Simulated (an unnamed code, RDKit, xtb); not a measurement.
**C4H4BN: ranking a sample of isomers**

Which of a sample of isomers of C4H4BN is the most stable in the gas at 298.15 K, and what are its properties? The sample is small against all isomers, and the most stable one of this formula need not be in it.

The funnel: GFN2-xTB relaxations, single points with a density functional, relaxations at B3LYP-D3(BJ)/def2-SVP, harmonic vibrations, and a last energy at a higher level. All values are calculated.

## Step 1: Drawing up candidates

Isomers were taken from a list of plausible structures; this is a sample, not all of them. That gives 3 candidates.

Candidates are built by distance geometry, with a force field where one applies, in up to four conformers (letters a to d).

## Step 2: First filter: tight binding

All 3 starts are relaxed the same way. One of them, c480a (taken from a list of positional isomers, embedded by distance geometry and UFF), in full:

File start.xyz:

```xyz
10
c480a
C      0.930819     0.763686    -1.436292
C      0.042845     0.976682    -2.569099
C     -0.670662     1.034554    -3.552688
C     -1.563753     1.206738    -4.635567
B      0.357822     1.568648    -0.181483
N     -2.224603     1.328079    -5.556494
H     -0.644547     2.180912    -0.259771
H      0.949090     1.550859     0.849011
H      1.012382    -0.325664    -1.195355
H      1.955155     1.124885    -1.660602
```

Run with:

```sh
$ xtb start.xyz --gfn 2 --opt
```

Standard output, shortened:

```text
* xtb version 6.7.1
[...]
          :  # basis functions                  28          :
[...]
          :  # electrons                        28          :
[...]
          :  Hamiltonian                  GFN2-xTB          :
[...]
          :  net charge                          0          :
          :  unpaired electrons                  0          :
[...]
   *** convergence criteria satisfied after 12 iterations ***
[...]
   *** GEOMETRY OPTIMIZATION CONVERGED AFTER 14 ITERATIONS ***
[...]
   *** convergence criteria satisfied after 3 iterations ***
[...]
         ::                     SUMMARY                     ::
         :::::::::::::::::::::::::::::::::::::::::::::::::::::
         :: total energy             -14.637188279358 Eh    ::
         :: gradient norm              0.000473867083 Eh/a0 ::
         :: HOMO-LUMO gap              3.603634035057 eV    ::
         ::.................................................::
         :: SCC energy               -14.974663778720 Eh    ::
         :: -> isotropic ES            0.027710497677 Eh    ::
         :: -> anisotropic ES          0.004804076299 Eh    ::
         :: -> anisotropic XC          0.022948509839 Eh    ::
         :: -> dispersion             -0.005023580332 Eh    ::
         :: repulsion energy           0.337475499362 Eh    ::
         :: add. restraining           0.000000000000 Eh    ::
         :: total charge               0.000000000000 e     ::
         :::::::::::::::::::::::::::::::::::::::::::::::::::::
[...]
        14        2.0000           -0.4158786             -11.3166 (HOMO)
        15                         -0.2834475              -7.7130 (LUMO)
[...]
     #   Z          covCN         q      C6AA      α(0)
     1   6 C        3.726    -0.118    22.873     6.829
     2   6 C        1.964    -0.002    31.122     9.009
     3   6 C        1.963    -0.043    32.225     9.167
     4   6 C        1.892     0.134    27.836     8.521
     5   5 B        2.781     0.251    17.578     7.010
     6   7 N        0.911    -0.239    26.252     7.410
     7   1 H        0.940    -0.071     4.643     3.369
     8   1 H        0.940    -0.077     4.829     3.436
     9   1 H        0.924     0.083     1.949     2.184
    10   1 H        0.924     0.083     1.948     2.183
[...]
     #   Z sym  total        # sym  WBO       # sym  WBO       # sym  WBO
 ---------------------------------------------------------------------------
     1   6 C    3.977 --     2 C    1.091     5 B    1.014     9 H    0.910
                            10 H    0.909
     2   6 C    3.975 --     3 C    2.622     1 C    1.091     6 N    0.213
     3   6 C    3.980 --     2 C    2.622     4 C    1.201
     4   6 C    3.956 --     6 N    2.721     3 C    1.201
     5   5 B    3.107 --     1 C    1.014     7 H    0.986     8 H    0.982
     6   7 N    2.985 --     4 C    2.721     2 C    0.213
     7   1 H    0.995 --     5 B    0.986
     8   1 H    0.993 --     5 B    0.982
     9   1 H    0.987 --     1 C    0.910
    10   1 H    0.987 --     1 C    0.909
 ---------------------------------------------------------------------------
[...]
molecular dipole:
                 x           y           z       tot (Debye)
 q only:        1.024      -0.178       1.340
   full:        1.391      -0.314       1.614       5.474
molecular quadrupole (traceless):
[...]
          | TOTAL ENERGY              -14.637188279358 Eh   |
          | GRADIENT NORM               0.000473867083 Eh/α |
          | HOMO-LUMO GAP               3.603634035057 eV   |
           -------------------------------------------------
[...]
```

## Step 3: Distinct minima at GFN2-xTB

3 of the 3 relaxations converged. 3 distinct structures remain:

| label | start | SMILES after | spin | energy (kcal/mol) |
| --- | --- | --- | --- | --- |
| c773a | drawn | BC#CCC#N | singlet | 0.0 |
| c480a | drawn | BCC#CC#N | singlet | 3.9 |
| c321a | drawn | B[C@@H](C#C)C#N | singlet | 11.9 |

## Step 4: Screening with a density functional

A choice of the minima (the low ones first, few conformers of a pattern, up to a cap) and the lowest that fell apart get a single point at r2SCAN-D4/def2-SVP on the tight-binding geometry, and one at HF/STO-3G for comparison. The lowest singlets are also tried as triplets at the same geometry (label ending in t). The first, c773a:

File input.yaml:

```yaml
crystal:
  periodic: [false, false, false]
  atoms:
    - {symbol: C, position_ang: [0.061329, 1.717854, -1.044709]}
    - {symbol: C, position_ang: [0.191190, 0.900773, -1.926090]}
    - {symbol: C, position_ang: [0.334210, -0.067117, -3.000582]}
    - {symbol: C, position_ang: [-0.405741, 0.389660, -4.156244]}
    - {symbol: B, position_ang: [-0.090358, 2.722996, 0.052323]}
    - {symbol: N, position_ang: [-0.990532, 0.756208, -5.065829]}
    - {symbol: H, position_ang: [0.624624, 3.647562, 0.083930]}
    - {symbol: H, position_ang: [-0.914809, 2.564876, 0.866293]}
    - {symbol: H, position_ang: [1.389116, -0.172492, -3.279283]}
    - {symbol: H, position_ang: [-0.058828, -1.043210, -2.693790]}
basis:
  gaussian:
    orbitals: def2-SVP
hamiltonian:
  xc: {name: r2SCAN}
  dispersion: d4
scf:
  lower_state_search: off
output:
  orbitals: {seedname: orbitals}
```

Run with:

```sh
$ dft run input.yaml --threads 2 --pin off --max-ram 5220MiB --events-out events.jsonl --progress --plain --runs-dir runs
```

Standard output, shortened:

```text
Warning: RAYON_NUM_THREADS=2 ignored (pool sized by the plan → 2); use --threads N
Functional definition: r2SCAN
  name "r2SCAN"
[...]
1190 factors; their error is unknown
[...]
mean field -6367.49134387 eV, -234.0009908466 hartree, gradient 4.7e-6 eV, S^2 0.000000; 0 other end points of the search recorded, 0 dependent functions left out
reference -6367.49135348 eV, -234.0009911996 hartree; 20, 20 occupied and 84, 84 virtual orbitals, 1190 factors
Total energy: -6367.53892814 eV, -234.0027395362 hartree
Checks for a lower state left out: stability, starts, cluster_reference, orbital_swaps, neighbouring_geometries, increment
```

It took 1.1 s on 2 threads of Intel Xeon 6975P-C (Granite Rapids), shared host; peak memory 0.14 GiB.

Relative energies in kcal/mol, each column from its lowest structure that stays in one piece:

| label | SMILES | spin | GFN2-xTB | HF/STO-3G | r2SCAN-D4/def2-SVP |
| --- | --- | --- | --- | --- | --- |
| c773a | BC#CCC#N | singlet | 0.0 | 0.0 | 0.0 |
| c480a | BCC#CC#N | singlet | 3.9 | 4.5 | 1.3 |
| c321a | B[C@@H](C#C)C#N | singlet | 11.9 | 15.5 | 16.0 |
| c773at | BC#CCC#N | triplet | – | – | 75.3 |
| c480at | BCC#CC#N | triplet | – | – | 100.1 |
| c321at | B[C@@H](C#C)C#N | triplet | – | – | 113.3 |

## Step 5: Refinement at B3LYP-D3(BJ)/def2-SVP

3 candidates are relaxed at B3LYP-D3(BJ)/def2-SVP (chosen among the lowest in one piece). The first, c773a:

File input.yaml:

```yaml
crystal:
  periodic: [false, false, false]
  atoms:
    - symbol: C
      position_ang: [0.061329, 1.717854, -1.044709]
    - symbol: C
      position_ang: [0.191190, 0.900773, -1.926090]
    - symbol: C
      position_ang: [0.334210, -0.067117, -3.000582]
    - symbol: C
      position_ang: [-0.405741, 0.389660, -4.156244]
    - symbol: B
      position_ang: [-0.090358, 2.722996, 0.052323]
    - symbol: N
      position_ang: [-0.990532, 0.756208, -5.065829]
    - symbol: H
      position_ang: [0.624624, 3.647562, 0.083930]
    - symbol: H
      position_ang: [-0.914809, 2.564876, 0.866293]
    - symbol: H
      position_ang: [1.389116, -0.172492, -3.279283]
    - symbol: H
      position_ang: [-0.058828, -1.043210, -2.693790]
basis:
  gaussian:
    orbitals: def2-SVP
total_charge: 0
hamiltonian:
  xc: {name: B3LYP}
  dispersion: d3bj
scf:
  lower_state_search: off
relax:
  f_tol: 0.003
```

Run with:

```sh
$ dft run input.yaml --threads 2 --pin off --max-ram 5220MiB --events-out events.jsonl --progress --plain --runs-dir runs
```

Standard output, shortened:

```text
Warning: RAYON_NUM_THREADS=2 ignored (pool sized by the plan → 2); use --threads N
[...]
Functional definition: B3LYP
  name "B3LYP"
[...]
1201 factors; integrals over basis functions are off by at most 3.1e-4 eV
[...]
mean field -6371.82035524 eV, -234.1600790801 hartree, gradient 6.4e-6 eV, S^2 0.000000; 0 other end points of the search recorded, 0 dependent functions left out
[...]
reference -6371.82062812 eV, -234.1600891083 hartree; 20, 20 occupied and 84, 84 virtual orbitals, 1201 factors
relax step   1: F+E_penalty+E_count = -6372.15640999 eV  Δ(F+E_penalty+E_count) = +0.000e0 eV  max|allowed force component| = 1.609e0 eV/Å  Δτ_max = 0.0000 Å  (15 SCF iters, accepted)
[...]
relax step   9: F+E_penalty+E_count = -6372.24402102 eV  Δ(F+E_penalty+E_count) = -5.535e-4 eV  max|allowed force component| = 9.058e-2 eV/Å  Δτ_max = 0.0614 Å  (22 SCF iters, accepted)
[...]
Atom 1 at     0.095016     0.906265    -1.912481 Å, force     0.000240    -0.000375    -0.001486 eV/Å
Atom 2 at     0.174458    -0.080640    -2.984960 Å, force    -0.000445    -0.001264     0.000626 eV/Å
Atom 3 at    -0.194093     0.435388    -4.312599 Å, force     0.000265     0.000270     0.001364 eV/Å
Atom 4 at    -0.047686     2.738790     0.103393 Å, force    -0.000027     0.000001     0.000402 eV/Å
Atom 5 at    -0.482366     0.832701    -5.360392 Å, force    -0.000363     0.000397    -0.001466 eV/Å
Atom 6 at    -0.386634     3.870233    -0.132681 Å, force    -0.000139     0.000016    -0.000026 eV/Å
Atom 7 at     0.228629     2.415732     1.230910 Å, force     0.000178     0.000079    -0.000071 eV/Å
Atom 8 at     1.200009    -0.488980    -3.037712 Å, force     0.000256    -0.000394    -0.000024 eV/Å
Atom 9 at    -0.477928    -0.940434    -2.747322 Å, force     0.000373     0.000501    -0.000130 eV/Å
Dipole moment:     0.199381    -0.449191     0.453611 e Å
Checks for a lower state left out: stability, starts, cluster_reference, orbital_swaps, neighbouring_geometries, increment
```

It took 51 s on 2 threads of Intel Xeon 6975P-C (Granite Rapids), shared host; peak memory 0.2 GiB.

Energy change by step (eV): 0.0000, -0.0791, -0.0807, -0.0860, -0.0861, -0.0864, -0.0867, -0.0871, -0.0876, -0.0885, -0.0863, -0.0903, -0.0938, -0.0958, -0.0998, -0.1079, -0.1148, -0.1074, -0.1180, -0.1189, -0.0348, -0.1217, -0.1202, -0.1222, -0.1198, -0.1224, -0.1225, -0.1227, -0.1227, -0.1227.

After the run. Bond lengths: C1–C2 1.222 Å, C2–C3 1.460 Å, C3–C4 1.471 Å, C1–B5 1.506 Å, C4–N6 1.157 Å, B5–H7 1.204 Å, B5–H8 1.205 Å, C3–H9 1.105 Å, C3–H10 1.105 Å. Some angles: C1–C2–C3 179.7°, C2–C1–B5 179.9°, C2–C3–C4 114.3°, C3–C4–N6 179.5°, C2–C3–H9 109.6°, C2–C3–H10 109.6°, C4–C3–H9 108.6°, C4–C3–H10 108.6°, C1–B5–H7 120.0°, C1–B5–H8 120.0°.

## Step 6: The relaxed candidates

| label | spin | r2SCAN-D4/def2-SVP (kcal/mol) | B3LYP-D3(BJ)/def2-SVP, relaxed (kcal/mol) | time |
| --- | --- | --- | --- | --- |
| c773a | singlet | 0.0 | 0.0 | 51 s |
| c480a | singlet | 1.3 | 3.6 | 9.9 s |
| c321a | singlet | 16.0 | 13.8 | 29 s |

c773a: Bond lengths: C1–C2 1.222 Å, C2–C3 1.460 Å, C3–C4 1.471 Å, C1–B5 1.506 Å, C4–N6 1.157 Å, B5–H7 1.204 Å, B5–H8 1.205 Å, C3–H9 1.105 Å, C3–H10 1.105 Å. Some angles: C1–C2–C3 179.7°, C2–C1–B5 179.9°, C2–C3–C4 114.3°, C3–C4–N6 179.5°, C2–C3–H9 109.6°, C2–C3–H10 109.6°, C4–C3–H9 108.6°, C4–C3–H10 108.6°, C1–B5–H7 120.0°, C1–B5–H8 120.0°.

c480a: Bond lengths: C1–C2 1.450 Å, C2–C3 1.217 Å, C3–C4 1.375 Å, C1–B5 1.576 Å, C4–N6 1.165 Å, B5–H7 1.203 Å, B5–H8 1.205 Å, C1–H9 1.110 Å, C1–H10 1.110 Å. Some angles: C1–C2–C3 178.7°, C2–C1–B5 117.6°, C2–C3–C4 179.7°, C3–C4–N6 179.9°, C2–C1–H9 110.5°, C2–C1–H10 110.5°, B5–C1–H9 107.0°, B5–C1–H10 106.8°, C1–B5–H7 122.1°, C1–B5–H8 117.5°.

c321a: Bond lengths: C1–C2 1.464 Å, C2–C3 1.215 Å, C1–C4 1.460 Å, C1–B5 1.597 Å, C4–N6 1.158 Å, B5–H7 1.199 Å, B5–H8 1.200 Å, C1–H9 1.101 Å, C3–H10 1.075 Å. Some angles: C1–C2–C3 168.7°, C2–C1–C4 114.7°, C2–C1–B5 87.2°, C4–C1–B5 117.1°, C1–C4–N6 178.2°, C2–C1–H9 111.0°, C4–C1–H9 110.7°, B5–C1–H9 114.2°, C2–C3–H10 177.3°, C1–B5–H7 118.9°.

(Continued in part 2 of 2.)
